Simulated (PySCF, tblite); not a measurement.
# C₃H₃FO₃: deprotonation, part 2 of 4

tblite 0.8.0 and PySCF 2.14.0. Atoms count from 0. Earlier steps stand in the parts before.

## 12. Relaxing the molecule with GFN2-xTB

This step treats C3H2FO3−, `O=C1O[CH-][C@H](F)O1`.

Job settings and geometry (Å):

```
{"job": {"kind": "relax", "xc": "GFN2-xTB", "basis": "xTB"}, "charge": -1, "multiplicity": 1}
O      2.667000    -0.436200     0.168800
C      1.480100    -0.219900     0.046300
O      0.935800     0.928100    -0.278800
C     -0.480000     0.777500    -0.448500
C     -0.735300    -0.573100     0.277600
F     -1.160000    -0.374800     1.542600
O      0.518400    -1.161400     0.262600
H     -0.725300     0.733300    -1.492600
H     -1.448000    -1.240800    -0.224900
```

The program printed:

```text
step      E/eV     max force
  0    -668.90805    3.503
  1    -669.14092    1.022
  2    -669.17195    0.692
  3    -669.17936    0.552
  4    -669.18411    0.218
  5    -669.18795    0.203
  6    -669.19126    0.251
  7    -669.19386    0.186
  8    -669.19601    0.185
  9    -669.19804    0.192
 10    -669.19976    0.196
 11    -669.20113    0.122
 12    -669.20218    0.143
 13    -669.20318    0.128
 14    -669.20425    0.136
 15    -669.20516    0.105
 16    -669.20578    0.087
 17    -669.20623    0.062
 18    -669.20666    0.072
 19    -669.20707    0.058
 20    -669.20746    0.065
 21    -669.20778    0.050
 22    -669.20796    0.043
 23    -669.20805    0.024
 24    -669.20810    0.018
 25    -669.20813    0.021
 26    -669.20817    0.024
 27    -669.20821    0.023
 28    -669.20827    0.020
 29    -669.20831    0.023
 30    -669.20835    0.022
 31    -669.20837    0.013
 32    -669.20838    0.011
 33    -669.20839    0.009
```

Step by step: (not every step is listed)

| step | energy from step 0 (eV) | largest force (eV/Å) |
| --- | --- | --- |
| 0 | 0.0000 | 3.5027 |
| 1 | -0.2329 | 1.0217 |
| 2 | -0.2639 | 0.6924 |
| 3 | -0.2713 | 0.5524 |
| 4 | -0.2761 | 0.2179 |
| 5 | -0.2799 | 0.2025 |
| 6 | -0.2832 | 0.2513 |
| 7 | -0.2858 | 0.1861 |
| 8 | -0.2880 | 0.1852 |
| 10 | -0.2917 | 0.1963 |
| 12 | -0.2941 | 0.1431 |
| 14 | -0.2962 | 0.1356 |
| 16 | -0.2977 | 0.0869 |
| 18 | -0.2986 | 0.0724 |
| 20 | -0.2994 | 0.0649 |
| 22 | -0.2999 | 0.0433 |
| 24 | -0.3000 | 0.0176 |
| 26 | -0.3001 | 0.0244 |
| 28 | -0.3002 | 0.0197 |
| 29 | -0.3003 | 0.0226 |
| 30 | -0.3003 | 0.0218 |
| 31 | -0.3003 | 0.0128 |
| 32 | -0.3003 | 0.0108 |
| 33 | -0.3003 | 0.0095 |

Close pairs (by a distance rule), those that changed most:

| bond | before (Å) | after (Å) | change (Å) |
| --- | --- | --- | --- |
| C4–F5 | 1.349 | 1.447 | +0.097 |
| C3–C4 | 1.555 | 1.492 | -0.063 |
| O2–C3 | 1.434 | 1.471 | +0.037 |
| C3–H7 | 1.073 | 1.104 | +0.030 |
| C1–O2 | 1.311 | 1.289 | -0.023 |
| C1–O6 | 1.363 | 1.381 | +0.017 |
| C4–O6 | 1.385 | 1.389 | +0.004 |
| C4–H8 | 1.098 | 1.102 | +0.004 |

The next job starts from the end point, and lists it.

## 13. Vibrational analysis with GFN2-xTB

Job settings and geometry (Å):

```
{"job": {"kind": "ir", "xc": "GFN2-xTB", "basis": "xTB"}, "charge": -1, "multiplicity": 1}
O      2.680743    -0.437337     0.204674
C      1.501461    -0.214732     0.045172
O      0.978673     0.866597    -0.422088
C     -0.490033     0.798239    -0.396398
C     -0.697486    -0.547733     0.212973
F     -1.230490    -0.422680     1.551908
O      0.541950    -1.158765     0.352080
H     -0.801913     0.783904    -1.454820
H     -1.430038    -1.234730    -0.240299
```

The program printed:

```text
mode    cm-1     km/mol
  1     125.3      1.14
  2     215.6     19.81
  3     374.4      7.67
  4     459.7     23.05
  5     510.0     32.15
  6     569.6    176.05
  7     681.5     14.38
  8     704.3     94.65
  9     790.7     17.27
 10     886.4    126.99
 11     910.6    122.82
 12     976.3      3.45
 13     999.0    187.40
 14    1046.4     17.91
 15    1180.5     82.85
 16    1249.8     42.03
 17    1283.2    250.80
 18    1311.0     60.43
 19    1783.6    833.03
 20    2787.8    244.00
 21    2833.7    230.09
ZPE 129.672  H(298)-E 146.924  G(298)-E 51.869 kJ/mol  S 318.82 J/(mol K)
```

The strongest bands and the atoms that carry them (share of the mass-weighted mode):

| cm⁻¹ | km/mol | atoms |
| --- | --- | --- |
| 570 | 176.1 | C4 44 %, H7 19 %, F5 13 %, C3 10 % |
| 886 | 127.0 | C3 39 %, O2 29 %, C4 14 % |
| 911 | 122.8 | O6 50 %, O2 16 %, C1 15 % |
| 999 | 187.4 | H7 30 %, C4 28 %, O6 23 %, C3 10 % |
| 1283 | 250.8 | H7 29 %, C1 26 %, O2 16 %, C4 10 % |
| 1784 | 833.0 | C1 67 %, O0 30 % |
| 2788 | 244.0 | H7 82 %, H8 11 % |
| 2834 | 230.1 | H8 82 %, H7 11 % |

## 14. Optimising the geometry at PBE0-D3(BJ)/ma-def2-SVP

This step treats C3H2FO3−, `O=C1O[CH-][C@H](F)O1`.

Settings changed since step 13:

```diff
@@ -1,2 +1,2 @@
-{"job": {"kind": "ir", "xc": "GFN2-xTB", "basis": "xTB"}, "charge": -1, "multiplicity": 1}
+{"job": {"xc": "PBE0", "basis": "ma-def2-SVP", "d3": "d3bj", "grid": 1, "kind": "geom"}, "charge": -1, "multiplicity": 1}
 O      2.680743    -0.437337     0.204674
```

The program printed:

```text
step   0  E = -440.27485944  max force = 0.020633
step   1  E = -440.27412810  max force = 0.019521
step   2  E = -440.27669054  max force = 0.006913
step   3  E = -440.27751362  max force = 0.001756
step   4  E = -440.27756189  max force = 0.001184
step   5  E = -440.27756418  max force = 0.000571
step   6  E = -440.27756546  max force = 0.000116
optimisation converged
```

It took 62 s on 1 thread of Arm Neoverse N1, shared host; peak memory 0.54 GiB.

Along the way: (the energy doesn't fall at every step)

| step | energy from step 0 (eV) | largest force component (eV/Å) |
| --- | --- | --- |
| 0 | 0.0000 | 1.0610 |
| 1 | 0.0199 | 1.0038 |
| 2 | -0.0498 | 0.3555 |
| 3 | -0.0722 | 0.0903 |
| 4 | -0.0735 | 0.0609 |
| 5 | -0.0736 | 0.0294 |
| 6 | -0.0736 | 0.0060 |

Close pairs (by a distance rule), those that changed most:

| bond | before (Å) | after (Å) | change (Å) |
| --- | --- | --- | --- |
| C3–C4 | 1.492 | 1.459 | -0.033 |
| C4–O6 | 1.389 | 1.417 | +0.028 |
| C1–O6 | 1.381 | 1.358 | -0.023 |
| C1–O2 | 1.289 | 1.311 | +0.022 |
| C4–F5 | 1.447 | 1.440 | -0.007 |
| O2–C3 | 1.471 | 1.473 | +0.002 |
| O0–C1 | 1.211 | 1.209 | -0.001 |
| C3–H7 | 1.104 | 1.103 | -0.001 |

The final coordinates are the input of the step that follows.

| at the end point | value |
| --- | --- |
| point group (found at 0.08 Å tolerance) | C1 |
| rotational constants (GHz, main isotopes) | 5.743, 2.418, 1.931 |

## 15. Single point (C3H2FO3−, O=C1O[CH-][C@H](F)O1): PBE0-D3(BJ)/ma-def2-TZVP

Geometry: PBE0-D3(BJ)/ma-def2-SVP.

Job settings and geometry (Å):

```
{"job": {"kind": "sp", "xc": "PBE0", "basis": "ma-def2-TZVP", "d3": "d3bj", "grid": 2}, "charge": -1, "multiplicity": 1}
O      2.602811    -0.885669     0.038517
C      1.461332    -0.504073    -0.078840
O      0.988497     0.275620    -1.020952
C     -0.458502     0.489771    -0.847739
C     -0.681909    -0.101892     0.466787
F     -0.800164     0.836719     1.552406
O      0.479664    -0.844113     0.795127
H     -0.955239    -0.097892    -1.637559
H     -1.579129    -0.729491     0.585136
```

The program printed:

```text
coarse grid: 8848 points
cycle   1  E = -440.5408426447  dE =  1.370e+00  |g| = 1.135e+00  |ddm| = 2.517e+00
cycle   2  E = -440.1713738345  dE =  3.695e-01  |g| = 1.878e+00  |ddm| = 2.955e+00
cycle   3  E = -440.7589998469  dE = -5.876e-01  |g| = 2.530e-01  |ddm| = 1.798e+00
cycle   4  E = -440.7699122767  dE = -1.091e-02  |g| = 9.202e-02  |ddm| = 3.755e-01
cycle   5  E = -440.7712893234  dE = -1.377e-03  |g| = 2.031e-02  |ddm| = 6.457e-02
cycle   6  E = -440.7713589595  dE = -6.964e-05  |g| = 9.489e-03  |ddm| = 3.389e-02
cycle   7  E = -440.7713734458  dE = -1.449e-05  |g| = 2.396e-03  |ddm| = 7.712e-03
cycle   8  E = -440.7713744518  dE = -1.006e-06  |g| = 6.282e-04  |ddm| = 4.202e-03
final grid: 89600 points
cycle   9  E = -440.7724294945  dE = -4.484e-05  |g| = 1.398e-02  |ddm| = 8.005e-02
cycle  10  E = -440.7723852834  dE =  4.421e-05  |g| = 2.105e-02  |ddm| = 3.636e-02
cycle  11  E = -440.7724622640  dE = -7.698e-05  |g| = 1.242e-03  |ddm| = 2.154e-02
cycle  12  E = -440.7724624453  dE = -1.813e-07  |g| = 7.186e-04  |ddm| = 1.582e-03
cycle  13  E = -440.7724625349  dE = -8.962e-08  |g| = 7.898e-05  |ddm| = 6.139e-04
cycle  14  E = -440.7724625359  dE = -9.201e-10  |g| = 4.725e-05  |ddm| = 2.424e-04
converged SCF energy = -440.7724625359
```

Run time: 20 s. Hardware: 1 thread of Arm Neoverse N1, shared host; peak memory 0.71 GiB.

## 16. Single point (C3H2FO3−, O=C1O[CH-][C@H](F)O1): PBE0-D3(BJ)/ma-def2-TZVP in dichloromethane

Geometry: PBE0-D3(BJ)/ma-def2-SVP.

Settings changed since step 15:

```diff
@@ -1,2 +1,2 @@
-{"job": {"kind": "sp", "xc": "PBE0", "basis": "ma-def2-TZVP", "d3": "d3bj", "grid": 2}, "charge": -1, "multiplicity": 1}
+{"job": {"kind": "sp", "xc": "PBE0", "basis": "ma-def2-TZVP", "d3": "d3bj", "grid": 2, "solvent": "dichloromethane"}, "charge": -1, "multiplicity": 1}
 O      2.602811    -0.885669     0.038517
```

The program printed:

```text
final grid: 89600 points
cycle   1  E = -440.8530877830  dE = -1.703e-03  |g| = 3.522e-02  |ddm| = 9.884e-01
cycle   2  E = -440.8529495204  dE =  1.383e-04  |g| = 4.724e-02  |ddm| = 1.390e-01
cycle   3  E = -440.8534035205  dE = -4.540e-04  |g| = 7.572e-03  |ddm| = 5.048e-02
cycle   4  E = -440.8534131427  dE = -9.622e-06  |g| = 2.612e-03  |ddm| = 1.958e-02
cycle   5  E = -440.8534145378  dE = -1.395e-06  |g| = 8.718e-04  |ddm| = 1.044e-02
cycle   6  E = -440.8534147312  dE = -1.934e-07  |g| = 2.632e-04  |ddm| = 6.520e-03
cycle   7  E = -440.8534147450  dE = -1.384e-08  |g| = 1.133e-04  |ddm| = 1.290e-03
cycle   8  E = -440.8534147473  dE = -2.304e-09  |g| = 4.120e-05  |ddm| = 4.294e-04
converged SCF energy = -440.8534147473
```

Run time: 19 s. Hardware: 1 thread of Arm Neoverse N1, shared host; peak memory 0.75 GiB.

## 17. Deprotonation: PBE0-D3(BJ)/ma-def2-TZVP

This step combines the energies above: geometries from PBE0-D3(BJ)/ma-def2-SVP, zero-point and thermal terms from GFN2-xTB.

Job settings and geometry (Å):

```
{"job": {"kind": "ac", "geom": {"xc": "PBE0", "basis": "ma-def2-SVP", "d3": "d3bj", "grid": 1}, "level": {"xc": "PBE0", "basis": "ma-def2-TZVP", "d3": "d3bj", "solvents": ["dichloromethane"]}}, "charge": 0, "multiplicity": 1}
O      2.650786    -0.430117     0.174102
C      1.490879    -0.228561     0.069312
O      0.918401     0.935754    -0.281982
C     -0.477504     0.762920    -0.427870
C     -0.732106    -0.569249     0.266250
F     -1.148972    -0.373096     1.551413
O      0.518020    -1.167220     0.273595
H     -1.009504     1.589452     0.059913
H     -0.736794     0.724312    -1.497595
H     -1.456966    -1.233968    -0.223664
```

Output (the driver's rows laid out field by field):

```text
deprotonation site by site, PBE0-D3(BJ)/ma-def2-TZVP // PBE0-D3(BJ)/ma-def2-SVP

row 1
  formula                 C3H2FO3
  charge                  -1
  multiplicity            1
  smiles                  O=C1OC[C-](F)O1
  kept                    yes
  pieces                  1
  point_group             C1
  atom                    4
  element                 C
  electronic              1609.96
  enthalpy                1580.2
  free_energy             1547.62
  solution                dichloromethane 1360.83
  share_gas               0.001922
  share_solution          dichloromethane 0.02006

row 2
  formula                 C3H2FO3
  charge                  -1
  multiplicity            1
  smiles                  O=C1O[CH-][C@H](F)O1
  kept                    yes
  pieces                  1
  point_group             C1
  atom                    3
  element                 C
  electronic              1596.25
  enthalpy                1564.33
  free_energy             1532.12
  solution                dichloromethane 1351.19
  share_gas               0.9981
  share_solution          dichloromethane 0.9799
```

Run time: 5.8 min. Hardware: 1 thread of Arm Neoverse N1, shared host; peak memory 0.75 GiB.

Energy needed to remove a proton (kJ/mol, gas phase, 298 K for the thermal columns):

| site | product | electronic | enthalpy | free energy |
| --- | --- | --- | --- | --- |
| C4 | O=C1OC[C-](F)O1 | 1610.0 | 1580.2 | 1547.6 |
| C3 | O=C1O[CH-][C@H](F)O1 | 1596.2 | 1564.3 | 1532.1 |

Free energies in a continuum (kJ/mol, same sign; the bare proton is left unsolvated, so these are no solution acidities or basicities): dichloromethane: C4 1360.8, C3 1351.2.

## 18. Single point (C3H3FO3): PBE0-D3(BJ)/cc-pVDZ

Geometry: PBE0-D3(BJ)/ma-def2-SVP.

Settings changed since step 17:

```diff
@@ -1,2 +1,2 @@
-{"job": {"kind": "ac", "geom": {"xc": "PBE0", "basis": "ma-def2-SVP", "d3": "d3bj", "grid": 1}, "level": {"xc": "PBE0", "basis": "ma-def2-TZVP", "d3": "d3bj", "solvents": ["dichloromethane"]}}, "charge": 0, "multiplicity": 1}
+{"job": {"kind": "sp", "xc": "PBE0", "basis": "cc-pVDZ", "d3": "d3bj", "grid": 2}, "charge": 0, "multiplicity": 1}
 O      2.650786    -0.430117     0.174102
```

The program printed:

```text
coarse grid: 9464 points
cycle   1  E = -440.9926375082  dE =  1.576e+00  |g| = 1.105e+00  |ddm| = 6.016e+00
cycle   2  E = -440.5085658727  dE =  4.841e-01  |g| = 1.961e+00  |ddm| = 3.516e+00
cycle   3  E = -441.2005225489  dE = -6.920e-01  |g| = 3.011e-01  |ddm| = 2.382e+00
cycle   4  E = -441.2166940096  dE = -1.617e-02  |g| = 8.298e-02  |ddm| = 4.139e-01
cycle   5  E = -441.2178840013  dE = -1.190e-03  |g| = 1.241e-02  |ddm| = 9.830e-02
cycle   6  E = -441.2179146743  dE = -3.067e-05  |g| = 5.589e-03  |ddm| = 2.623e-02
cycle   7  E = -441.2179199812  dE = -5.307e-06  |g| = 1.773e-03  |ddm| = 7.438e-03
final grid: 94968 points
cycle   8  E = -441.2232990705  dE = -1.271e-05  |g| = 1.252e-02  |ddm| = 4.748e-02
cycle   9  E = -441.2232594468  dE =  3.962e-05  |g| = 1.937e-02  |ddm| = 3.752e-02
cycle  10  E = -441.2233272646  dE = -6.782e-05  |g| = 2.039e-03  |ddm| = 2.305e-02
cycle  11  E = -441.2233280257  dE = -7.611e-07  |g| = 2.525e-04  |ddm| = 2.441e-03
cycle  12  E = -441.2233280360  dE = -1.035e-08  |g| = 9.964e-05  |ddm| = 4.050e-04
cycle  13  E = -441.2233280378  dE = -1.844e-09  |g| = 3.225e-05  |ddm| = 1.556e-04
converged SCF energy = -441.2233280378
```

Wall time 6.3 s (1 thread of Arm Neoverse N1, shared host); peak memory 0.56 GiB.

## 19. Single point (C3H2FO3−, O=C1OC[C-](F)O1): PBE0-D3(BJ)/cc-pVDZ

Geometry: PBE0-D3(BJ)/ma-def2-SVP.

Job settings and geometry (Å):

```
{"job": {"kind": "sp", "xc": "PBE0", "basis": "cc-pVDZ", "d3": "d3bj", "grid": 2}, "charge": -1, "multiplicity": 1}
O      2.631517    -0.418519    -0.276937
C      1.442880    -0.232617    -0.181300
O      0.885270     0.989144    -0.185933
C     -0.551626     0.791537    -0.214505
C     -0.802071    -0.630557     0.228110
F     -0.710451    -0.544195     1.676687
O      0.513922    -1.183166    -0.107058
H     -1.025962     1.522630     0.454766
H     -0.881071     0.963363    -1.253802
```

The program printed:

```text
coarse grid: 8848 points
cycle   1  E = -440.3681845100  dE =  1.310e+00  |g| = 1.102e+00  |ddm| = 5.697e+00
cycle   2  E = -440.0411742808  dE =  3.270e-01  |g| = 1.752e+00  |ddm| = 3.321e+00
cycle   3  E = -440.5754868934  dE = -5.343e-01  |g| = 2.572e-01  |ddm| = 2.125e+00
cycle   4  E = -440.5876614993  dE = -1.217e-02  |g| = 8.457e-02  |ddm| = 3.908e-01
cycle   5  E = -440.5888844936  dE = -1.223e-03  |g| = 1.917e-02  |ddm| = 1.136e-01
cycle   6  E = -440.5889656256  dE = -8.113e-05  |g| = 5.289e-03  |ddm| = 3.891e-02
cycle   7  E = -440.5889705270  dE = -4.901e-06  |g| = 2.092e-03  |ddm| = 8.813e-03
final grid: 89600 points
cycle   8  E = -440.5951847378  dE = -1.257e-05  |g| = 1.344e-02  |ddm| = 4.792e-02
cycle   9  E = -440.5951412776  dE =  4.346e-05  |g| = 2.037e-02  |ddm| = 4.152e-02
cycle  10  E = -440.5952193392  dE = -7.806e-05  |g| = 1.413e-03  |ddm| = 2.468e-02
cycle  11  E = -440.5952197005  dE = -3.613e-07  |g| = 3.240e-04  |ddm| = 1.935e-03
cycle  12  E = -440.5952197184  dE = -1.792e-08  |g| = 1.019e-04  |ddm| = 4.566e-04
cycle  13  E = -440.5952197204  dE = -1.983e-09  |g| = 2.933e-05  |ddm| = 1.721e-04
converged SCF energy = -440.5952197204
```

Run time: 5.5 s. Hardware: 1 thread of Arm Neoverse N1, shared host; peak memory 0.55 GiB.

## 20. Single point (C3H2FO3−, O=C1O[CH-][C@H](F)O1): PBE0-D3(BJ)/cc-pVDZ

Geometry: PBE0-D3(BJ)/ma-def2-SVP.

Job settings and geometry (Å):

```
{"job": {"kind": "sp", "xc": "PBE0", "basis": "cc-pVDZ", "d3": "d3bj", "grid": 2}, "charge": -1, "multiplicity": 1}
O      2.602811    -0.885669     0.038517
C      1.461332    -0.504073    -0.078840
O      0.988497     0.275620    -1.020952
C     -0.458502     0.489771    -0.847739
C     -0.681909    -0.101892     0.466787
F     -0.800164     0.836719     1.552406
O      0.479664    -0.844113     0.795127
H     -0.955239    -0.097892    -1.637559
H     -1.579129    -0.729491     0.585136
```

The program printed:

```text
coarse grid: 8848 points
cycle   1  E = -440.3624926306  dE =  1.409e+00  |g| = 1.122e+00  |ddm| = 5.759e+00
cycle   2  E = -440.0287955848  dE =  3.337e-01  |g| = 1.773e+00  |ddm| = 3.469e+00
cycle   3  E = -440.5803581237  dE = -5.516e-01  |g| = 2.614e-01  |ddm| = 2.180e+00
cycle   4  E = -440.5931414061  dE = -1.278e-02  |g| = 8.030e-02  |ddm| = 3.965e-01
cycle   5  E = -440.5942343632  dE = -1.093e-03  |g| = 2.148e-02  |ddm| = 1.118e-01
cycle   6  E = -440.5943233593  dE = -8.900e-05  |g| = 7.920e-03  |ddm| = 3.811e-02
cycle   7  E = -440.5943338562  dE = -1.050e-05  |g| = 2.497e-03  |ddm| = 1.063e-02
cycle   8  E = -440.5943349836  dE = -1.127e-06  |g| = 5.157e-04  |ddm| = 3.331e-03
final grid: 89600 points
cycle   9  E = -440.6004193125  dE = -1.067e-05  |g| = 1.265e-02  |ddm| = 4.481e-02
cycle  10  E = -440.6003853919  dE =  3.392e-05  |g| = 1.853e-02  |ddm| = 3.861e-02
cycle  11  E = -440.6004496766  dE = -6.428e-05  |g| = 1.146e-03  |ddm| = 2.277e-02
cycle  12  E = -440.6004498970  dE = -2.205e-07  |g| = 3.543e-04  |ddm| = 1.612e-03
cycle  13  E = -440.6004499196  dE = -2.259e-08  |g| = 8.173e-05  |ddm| = 4.634e-04
cycle  14  E = -440.6004499209  dE = -1.315e-09  |g| = 2.916e-05  |ddm| = 1.542e-04
converged SCF energy = -440.6004499209
```

Run time: 5.6 s. Hardware: 1 thread of Arm Neoverse N1, shared host; peak memory 0.54 GiB.

## 21. Deprotonation: PBE0-D3(BJ)/cc-pVDZ

This step combines the energies above: geometries from PBE0-D3(BJ)/ma-def2-SVP, zero-point and thermal terms from GFN2-xTB.

Job settings and geometry (Å):

```
{"job": {"kind": "ac", "geom": {"xc": "PBE0", "basis": "ma-def2-SVP", "d3": "d3bj", "grid": 1}, "level": {"xc": "PBE0", "basis": "cc-pVDZ", "d3": "d3bj"}}, "charge": 0, "multiplicity": 1}
O      2.650786    -0.430117     0.174102
C      1.490879    -0.228561     0.069312
O      0.918401     0.935754    -0.281982
C     -0.477504     0.762920    -0.427870
C     -0.732106    -0.569249     0.266250
F     -1.148972    -0.373096     1.551413
O      0.518020    -1.167220     0.273595
H     -1.009504     1.589452     0.059913
H     -0.736794     0.724312    -1.497595
H     -1.456966    -1.233968    -0.223664
```

Output (the driver's rows laid out field by field):

```text
deprotonation site by site, PBE0-D3(BJ)/cc-pVDZ // PBE0-D3(BJ)/ma-def2-SVP

row 1
  formula                 C3H2FO3
  charge                  -1
  multiplicity            1
  smiles                  O=C1OC[C-](F)O1
  kept                    yes
  pieces                  1
  point_group             C1
  atom                    4
  element                 C
  electronic              1649.1
  enthalpy                1619.34
  free_energy             1586.76
  share_gas               0.001906

row 2
  formula                 C3H2FO3
  charge                  -1
  multiplicity            1
  smiles                  O=C1O[CH-][C@H](F)O1
  kept                    yes
  pieces                  1
  point_group             C1
  atom                    3
  element                 C
  electronic              1635.37
  enthalpy                1603.45
  free_energy             1571.24
  share_gas               0.9981
```

Run time: 18 s. Hardware: 1 thread of Arm Neoverse N1, shared host; peak memory 0.54 GiB.

Energy needed to remove a proton (kJ/mol, gas phase, 298 K for the thermal columns):

| site | product | electronic | enthalpy | free energy |
| --- | --- | --- | --- | --- |
| C4 | O=C1OC[C-](F)O1 | 1649.1 | 1619.3 | 1586.8 |
| C3 | O=C1O[CH-][C@H](F)O1 | 1635.4 | 1603.5 | 1571.2 |

## 22. Single point (C3H3FO3): B97-2/ma-def2-TZVP

Geometry: PBE0-D3(BJ)/ma-def2-SVP.

Settings changed since step 21:

```diff
@@ -1,2 +1,2 @@
-{"job": {"kind": "ac", "geom": {"xc": "PBE0", "basis": "ma-def2-SVP", "d3": "d3bj", "grid": 1}, "level": {"xc": "PBE0", "basis": "cc-pVDZ", "d3": "d3bj"}}, "charge": 0, "multiplicity": 1}
+{"job": {"kind": "sp", "xc": "B97-2", "basis": "ma-def2-TZVP", "grid": 2}, "charge": 0, "multiplicity": 1}
 O      2.650786    -0.430117     0.174102
```

The program printed:

```text
coarse grid: 9464 points
cycle   1  E = -441.4458628511  dE =  1.522e+00  |g| = 1.169e+00  |ddm| = 2.512e+00
cycle   2  E = -440.8738910053  dE =  5.720e-01  |g| = 2.141e+00  |ddm| = 2.051e+00
cycle   3  E = -441.6599427019  dE = -7.861e-01  |g| = 3.346e-01  |ddm| = 1.468e+00
cycle   4  E = -441.6789566708  dE = -1.901e-02  |g| = 1.025e-01  |ddm| = 2.415e-01
cycle   5  E = -441.6806260252  dE = -1.669e-03  |g| = 1.595e-02  |ddm| = 5.525e-02
cycle   6  E = -441.6806731549  dE = -4.713e-05  |g| = 7.217e-03  |ddm| = 1.327e-02
cycle   7  E = -441.6806815293  dE = -8.374e-06  |g| = 2.304e-03  |ddm| = 4.755e-03
final grid: 94968 points
cycle   8  E = -441.6864938425  dE = -9.491e-05  |g| = 8.665e-03  |ddm| = 7.306e-02
cycle   9  E = -441.6864801662  dE =  1.368e-05  |g| = 1.251e-02  |ddm| = 1.103e-02
cycle  10  E = -441.6865041734  dE = -2.401e-05  |g| = 1.020e-03  |ddm| = 7.176e-03
cycle  11  E = -441.6865042987  dE = -1.254e-07  |g| = 5.827e-04  |ddm| = 8.612e-04
cycle  12  E = -441.6865043547  dE = -5.594e-08  |g| = 1.420e-04  |ddm| = 3.658e-04
cycle  13  E = -441.6865043580  dE = -3.349e-09  |g| = 3.656e-05  |ddm| = 1.048e-04
converged SCF energy = -441.6865043580
```

Run time: 21 s. Hardware: 1 thread of Arm Neoverse N1, shared host; peak memory 0.71 GiB.

[end of part 2 of 4]
